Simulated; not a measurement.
# In2S3: the cost of one run

Method: DFT PBE, scalar-relativistic, plane waves, PAW.

2 further runs of the same task are left out: 2 set aside as unsound or not needed. Runs told in other sessions of the task aren't counted.

## 1. The structure to begin with

Symmetry: P-6m2, No. 187, hexagonal system. Conventional cell: a = 3.843 Å, b = 3.843 Å, c = 10.639 Å, α = 90.00°, β = 90.00°, γ = 120.00°. In (site symmetry 3m) has 6 S at 2.54 to 2.86 Å in its first shell of neighbours. Around S (site symmetry 3m) lie 3 In at 2.54 Å. S (site symmetry -6m2) is surrounded by 6 In at 2.86 Å.

Coordinates:

```
In S
1.0
     3.84289    0.00000    0.00000
    -1.92144    3.32804    0.00000
     0.00000    0.00000   10.63946
In S
2 3
Direct
  0.00000 0.00000 0.32973
  0.00000 0.00000 0.67027
  0.66667 0.33333 0.78632
  0.66667 0.33333 0.21368
  0.33333 0.66667 0.50000
```

The cell was relaxed beforehand at this level, from a generated guess; it is a trial structure. At a tolerance of 0.02 Å it has space group P-6m2 (No. 187); it has 27.21 Å³/atom, an uncorrected energy of -0.52 eV/atom over the elements.

## 2. Electronic structure at the relaxed geometry

Input file input.yaml:

```yaml
crystal:
  lattice:
    - [3.8428862156, 0.0, 0.0]
    - [-1.9214431078, 3.3280370865, 0.0]
    - [0.0, 0.0, 10.6394615]
  atoms:
    - { symbol: In, position: [0.0, 0.0, 0.329727] }
    - { symbol: In, position: [0.0, 0.0, 0.670273] }
    - { symbol: S, position: [0.6666666667, 0.3333333333, 0.786317] }
    - { symbol: S, position: [0.6666666667, 0.3333333333, 0.213683] }
    - { symbol: S, position: [0.3333333333, 0.6666666667, 0.5] }
basis:
  ecutwfc: 420
kpoints:
  mp_grid: { grid: [12, 12, 4] }
  band_path:
    path:
      - [[0.0, 0.0, 0.0], [0.5, 0.0, 0.0], [0.33333333, 0.33333333, 0.0], [0.0, 0.0, 0.0], [0.0, 0.0, 0.5], [0.5, 0.0, 0.5], [0.33333333, 0.33333333, 0.5], [0.0, 0.0, 0.5]]
      - [[0.5, 0.0, 0.5], [0.5, 0.0, 0.0]]
      - [[0.33333333, 0.33333333, 0.5], [0.33333333, 0.33333333, 0.0]]
    npoints: 14
hamiltonian:
  xc: pbe
scf:
  occupations: { method: gaussian, width: 0.02 }
  n_extra_bands: 12
output:
  forces: true
  stress: true
  eigenvalues: true
  populations: true
  dos: { projected: true, de: 0.02, nscf_kmesh: { grid: [18, 18, 6] } }
  bader: true
  write_density: true
  write_potential: true
  elf: true
  volumetric_format: npy
```

Launch:

```
$ dft run input.yaml --threads 1 --pin off --max-ram 3072MiB --backend cpu --events-out ev --progress --plain --runs-dir out
```

Q: Estimate wall time and peak memory on 1 thread of Intel Xeon 6975P-C (Granite Rapids), shared host.

About 73 s, with a peak of 0.71 GiB.
